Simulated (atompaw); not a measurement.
# Tc: generating and testing a PAW (atompaw) potential

Task: generate the file, and judge it by its logarithmic derivatives, its ghosts and its cutoff.

Method: atompaw 4.2.0.5, PBE, scalar-relativistic.

3 further runs of the same task are left out: 3 set aside as unsound or not needed.

### 1 The design

Typed settings, in words:

```
element                 : technetium (Tc, Z = 43)
type                    : PAW
frozen core             : [Ar] 3d10
valence charge          : 15
reference configuration : 4s2 4p6 4d5 5s0 5p0 (charge +2)
partial waves           : 4s (bound): rc 1.35 bohr; 5s (bound, empty): rc 2.55 bohr; 4p (bound): rc 2.10 bohr; 5p (bound, empty): rc 2.55 bohr; 4d (bound): rc 2.55 bohr; 4d channel at -0.45 Ry: rc 1.80 bohr
local potential         : troulliermartins scheme with l = 3 at 1 Ry, radius 2.50 bohr
core correction         : smooth core density matched at 1.60 bohr
augmentation charge     : sinc compensation charge, radius 2.15 bohr; PAW radius 2.55 bohr; waves and projectors: custom rrkj vanderbiltortho
```

The outer shells as boxes (Hund's rule for the drawing; the calculation is spin-unpolarised):

```
[Ar] core
3d [↑↓][↑↓][↑↓][↑↓][↑↓]
4s [↑↓]
4p [↑↓][↑↓][↑↓]
4d [↑ ][↑ ][↑ ][↑ ][↑ ]
5s [  ]
5p [  ][  ][  ]
```

An earlier all-electron run gives the scale for the radii.

All-electron outer shells of the reference configuration (PBE, scalar-relativistic, ld1.x):

```json
{"shell": "3d", "level (eV)": "-266.07", "outermost node (bohr)": "–", "outermost maximum (bohr)": "0.31"}
{"shell": "4s", "level (eV)": "-89.61", "outermost node (bohr)": "0.50", "outermost maximum (bohr)": "0.95"}
{"shell": "4p", "level (eV)": "-61.59", "outermost node (bohr)": "0.51", "outermost maximum (bohr)": "1.03"}
{"shell": "4d", "level (eV)": "-22.50", "outermost node (bohr)": "0.50", "outermost maximum (bohr)": "1.27"}
{"shell": "5s", "level (eV)": "-18.41", "outermost node (bohr)": "1.27", "outermost maximum (bohr)": "2.53"}
{"shell": "5p", "level (eV)": "-13.10", "outermost node (bohr)": "1.43", "outermost maximum (bohr)": "3.01"}
{"shell": "4f", "level (eV)": "-4.16", "outermost node (bohr)": "–", "outermost maximum (bohr)": "5.48"}
```

### 2 Generating the potential

Tc.input

```
Tc 43
GGA-PBE scalarrelativistic loggrid 1500 logderivrange -9 5 351
5 5 4 0 0 0
5 0 0
5 1 0
4 2 5
0 0 0
c
c
c
v
v
c
c
v
v
c
v
2
2.55 2.15 2.50 1.60
n
n
y
-0.45
n
custom rrkj vanderbiltortho sinc
3 1 troulliermartins
1.35
2.55
2.10
2.55
2.55
1.80
PWSCFOUT
UPFDX 0.0125d0 UPFXMIN -7.d0 UPFZMESH 43.d0
END
```

Run with:

```console
$ atompaw < Tc.input > Tc.log
```

The output, the file Tc (summary file):

```text
 Completed calculations for Tc (AE)

 Exchange-correlation type: GGA, Perdew-Burke-Ernzerhof

 Radial integration grid is logarithmic 
 r0 =   2.0011262E-04 h =   8.6048428E-03   n =      1500 rmax =   8.0000000E+01

 Scalar relativistic calculation

 AEatom converged in  25 iterations
   nz     =  43.00
   delta  =       5.228003480281E-16

 All Electron Orbital energies:         
  n  l      occupancy      energy
  1  0      2.0000000E+00 -1.5350286E+03
  2  0      2.0000000E+00 -2.2002298E+02
  3  0      2.0000000E+00 -3.9310141E+01
  4  0      2.0000000E+00 -6.5865143E+00
  5  0      0.0000000E+00 -1.3532413E+00
  2  1      6.0000000E+00 -1.9704015E+02
  3  1      6.0000000E+00 -3.1765055E+01
  4  1      6.0000000E+00 -4.5266990E+00
  5  1      0.0000000E+00 -9.6256704E-01
  3  2      1.0000000E+01 -1.9556083E+01
  4  2      5.0000000E+00 -1.6538156E+00

 Total energy
   Total                    :    -8569.49372852859051

 ---
 Completed calculations for Tc (SC)

 Exchange-correlation type: GGA, Perdew-Burke-Ernzerhof

 Radial integration grid is logarithmic 
 r0 =   2.0011262E-04 h =   8.6048428E-03   n =      1500 rmax =   8.0000000E+01

 Scalar relativistic calculation

 SCatom converged in   4 iterations
   nz     =  43.00
   delta  =       1.584549668612E-15

 Valence Electron Orbital energies:         
  n  l      occupancy      energy
   4  0      2.0000000E+00 -6.5865143E+00
   5  0      0.0000000E+00 -1.3532413E+00
   4  1      6.0000000E+00 -4.5266990E+00
   5  1      0.0000000E+00 -9.6256704E-01
   4  2      5.0000000E+00 -1.6538156E+00

 Total energy
   Total                    :    -8569.49372854616922
   Valence                  :     -393.78375300868424

 PAW parameters: 
       lmax =            2
         rc =    2.5600168680658166     
        irc =         1100
   rc_shape =    2.1552404861102978     
    rc_vloc =    2.5163333070498553     
    rc_core =    1.6085064861957967     
   Vloc: Norm-conserving Troullier-Martins with l= 3;e=   1.0000E+00
   Projector type: RRKJ pseudization + Vanderbilt ortho.
   Sinc^2 compensation charge shape zeroed at   2.1552E+00

 Number of basis functions     6
 No.   n  nodes  l      Energy         Cp coeff         Occ
  1    4    3    0   -0.6586514E+01  0.3921800E+00  0.2000000E+01
  2    5    4    0   -0.1353241E+01  0.1829900E+01  0.0000000E+00
  3    4    2    1   -0.4526699E+01  0.1393845E+01  0.6000000E+01
  4    5    3    1   -0.9625670E+00  0.3177333E+01  0.0000000E+00
  5    4    1    2   -0.1653816E+01 -0.3280089E+01  0.5000000E+01
  6  999    2    2   -0.4500000E+00  0.4700272E+00  0.0000000E+00

 Eigenvalues of overlap operator (in the basis of projectors):
    1        1.75042773E-01
    2        7.41577242E-01
    3        1.25852705E+00
    4        1.42736874E+01
    5        1.94188962E+01
    6        6.71256286E+02

 Orbital leakage outside PAW augmentation regions
   orb  is_core?  %out_of_sphere
   1 0    T           0.00
   2 0    T          -0.00
   3 0    T           0.00
   4 0    F           0.15
   5 0    F          59.22
   2 1    T           0.00
   3 1    T           0.00
   4 1    F           0.64
   5 1    F          77.92
   3 2    T           0.00
   4 2    F           9.86

 Summary of PAW energies
   Total valence energy     :   -393.78376370043566
   Smooth energy            :     -2.60316635660517
   One center               :   -391.18059734383047
   Smooth kinetic           :     31.07625386022233
   Vloc energy              :    -30.25757737457461
   Smooth exch-corr         :    -11.86322435825837
   One-center xc            :   -243.80859281238330
```

It took 2.9 s on 1 thread, shared host.

Partial waves on a coarse radial grid (AE all-electron, PS pseudo):

| r (bohr) | 4d AE | 4d PS |
| --- | --- | --- |
| 0.098 | -0.1493 | 0.0005 |
| 0.196 | -0.3645 | 0.0041 |
| 0.294 | -0.3830 | 0.0134 |
| 0.392 | -0.2420 | 0.0307 |
| 0.490 | -0.0307 | 0.0575 |
| 0.588 | 0.1889 | 0.0944 |
| 0.687 | 0.3866 | 0.1416 |
| 0.785 | 0.5457 | 0.1970 |
| 0.883 | 0.6660 | 0.2587 |
| 0.981 | 0.7496 | 0.3243 |
| 1.079 | 0.8017 | 0.3904 |
| 1.177 | 0.8281 | 0.4540 |
| 1.275 | 0.8346 | 0.5118 |
| 1.373 | 0.8259 | 0.5610 |
| 1.471 | 0.8062 | 0.5995 |
| 1.569 | 0.7788 | 0.6259 |
| 1.667 | 0.7460 | 0.6396 |
| 1.765 | 0.7099 | 0.6409 |
| 1.863 | 0.6718 | 0.6310 |
| 1.962 | 0.6325 | 0.6112 |
| 2.060 | 0.5936 | 0.5841 |
| 2.158 | 0.5552 | 0.5521 |
| 2.256 | 0.5179 | 0.5174 |
| 2.354 | 0.4819 | 0.4820 |
| 2.452 | 0.4475 | 0.4475 |
| 2.550 | 0.4147 | 0.4147 |

### 3 Logarithmic derivatives

Taken from the files of the generation run. The phase is arctan(r·u′/u) with u = r·R, unwrapped, with energies in Ry. A pole is an energy at which the radial function vanishes at the test radius. The pseudo phase is shifted by a multiple of π to meet the all-electron one at the reference energy. Levels narrower than the energy grid can be missing from the poles. The last column is the largest difference on the grid between −1 and +1 Ry.

| channel | radius (bohr) | reference (Ry) | poles AE | poles PS | window around the reference with phases within 0.05 rad (Ry) | largest difference near zero (rad) |
| --- | --- | --- | --- | --- | --- | --- |
| s | 2.56 | -1.35 | -6.56, 1.34 | -6.56, 1.18 | below 2.4 | 0.012 |
| p | 2.56 | -0.96 | -4.45, 2.62 | -4.45, 2.16 | below 2.7 | 0.023 |
| d | 2.56 | -1.65 | -1.25, 4.94 | -1.25 | below 1.2 | 0.013 |

Phases (rad) along the scan:

| E (Ry) | p AE | p PS | s AE | s PS |
| --- | --- | --- | --- | --- |
| -9.00 | 1.423 | 1.422 | 1.419 | 1.418 |
| -8.52 | 1.418 | 1.417 | 1.412 | 1.412 |
| -8.04 | 1.411 | 1.410 | 1.404 | 1.404 |
| -7.56 | 1.404 | 1.403 | 1.394 | 1.393 |
| -7.08 | 1.396 | 1.394 | 1.375 | 1.374 |
| -6.60 | 1.385 | 1.384 | -1.101 | -1.103 |
| -6.12 | 1.372 | 1.370 | -1.744 | -1.745 |
| -5.64 | 1.352 | 1.350 | -1.767 | -1.768 |
| -5.16 | 1.314 | 1.312 | -1.786 | -1.787 |
| -4.68 | 0.988 | 0.983 | -1.807 | -1.808 |
| -4.20 | -1.718 | -1.719 | -1.833 | -1.834 |
| -3.72 | -1.784 | -1.786 | -1.868 | -1.869 |
| -3.24 | -1.825 | -1.827 | -1.918 | -1.919 |
| -2.76 | -1.869 | -1.871 | -1.996 | -1.998 |
| -2.28 | -1.929 | -1.931 | -2.141 | -2.143 |
| -1.80 | -2.021 | -2.023 | -2.471 | -2.472 |
| -1.32 | -2.193 | -2.193 | -3.299 | -3.300 |
| -0.84 | -2.586 | -2.586 | -4.097 | -4.100 |
| -0.36 | -3.442 | -3.454 | -4.412 | -4.416 |
| 0.12 | -4.121 | -4.141 | -4.553 | -4.560 |
| 0.60 | -4.399 | -4.421 | -4.634 | -4.644 |
| 1.08 | -4.533 | -4.557 | -4.689 | -4.702 |
| 1.56 | -4.611 | -4.639 | -4.731 | -4.751 |
| 2.04 | -4.664 | -4.699 | -4.767 | -4.798 |
| 2.52 | -4.705 | -4.750 | -4.801 | -4.854 |
| 3.00 | -4.739 | -4.801 | -4.838 | -4.938 |
| 3.48 | -4.770 | -4.861 | -4.881 | -5.123 |
| 3.96 | -4.802 | -4.949 | -4.938 | -5.980 |
| 4.44 | -4.836 | -5.119 | -5.024 | -7.388 |
| 4.92 | -4.878 | -5.631 | -5.180 | -7.667 |

### 4 Cutoff and ghost test in a Bessel basis

A separate test, outside the generator: the pseudo-atom's Hamiltonian at the reference potential is diagonalised in spherical Bessel functions j_l(qr) that vanish at 20 bohr, with q² up to the cutoff.

All-electron valence levels (Ry): 4s -6.5865, 5s -1.3532, 4p -4.5267, 5p -0.9626, 4d -1.6538. The lowest levels of each channel (Ry) by cutoff; the last column sums, over occupied levels, occupation times the distance from the level at 400 Ry. A positive value at high cutoff is not a bound level.

| cutoff (Ry) | s #1 | s #2 | p #1 | p #2 | d #1 | f #1 | Σ f·Δε (mRy) |
| --- | --- | --- | --- | --- | --- | --- | --- |
| 8 | -5.8930 | -1.3529 | -3.4676 | -0.9616 | -1.5805 | -0.3007 | 8108.8 |
| 10 | -6.2835 | -1.3531 | -4.2017 | -0.9624 | -1.6273 | -0.3015 | 2688.7 |
| 12 | -6.4520 | -1.3532 | -4.4394 | -0.9624 | -1.6464 | -0.3022 | 830.4 |
| 18 | -6.5684 | -1.3533 | -4.5253 | -0.9626 | -1.6535 | -0.3039 | 46.1 |
| 21 | -6.5786 | -1.3533 | -4.5261 | -0.9626 | -1.6536 | -0.3044 | 21.1 |
| 25 | -6.5831 | -1.3533 | -4.5262 | -0.9626 | -1.6537 | -0.3049 | 10.6 |
| 30 | -6.5856 | -1.3533 | -4.5265 | -0.9626 | -1.6538 | -0.3050 | 3.1 |
| 40 | -6.5864 | -1.3533 | -4.5266 | -0.9626 | -1.6538 | -0.3051 | 0.7 |
| 45 | -6.5864 | -1.3533 | -4.5267 | -0.9626 | -1.6538 | -0.3051 | 0.6 |
| 50 | -6.5864 | -1.3533 | -4.5267 | -0.9626 | -1.6538 | -0.3051 | 0.5 |
| 400 | -6.5866 | -1.3533 | -4.5267 | -0.9626 | -1.6538 | -0.3051 | 0.0 |

The sum stays within 10 mRy from 30 Ry and within 1 mRy from 40 Ry. The sum leaves out empty levels, which can need more. Ghost test: no level below the all-electron spectrum of its channel (s, p, d, f tested).

### 5 Outcome

| quantity | value |
| --- | --- |
| cutoffs for 10 and 1 mRy, occupied levels | 30 Ry and 40 Ry |
| bound ghosts | none found |
| largest phase difference near zero energy, channels read | 0.023 rad |
| lowest eigenvalue of the overlap (Bessel basis) | 0.284 (s) |
| share of valence orbitals outside the PAW sphere | 4s 0 %, 5s 59 %, 4p 1 %, 5p 78 %, 4d 10 % |
| UPF file | written |

By its cutoff, 30 Ry for the looser tolerance, it is soft on the atom at that tolerance. The slowest occupied level is 4s: taken alone it needs 30 Ry to come within 1 mRy, against 21 Ry for 4p. It is free of bound ghosts as far as tested. Near zero energy the phases of the channels with partial waves agree within 0.023 rad.
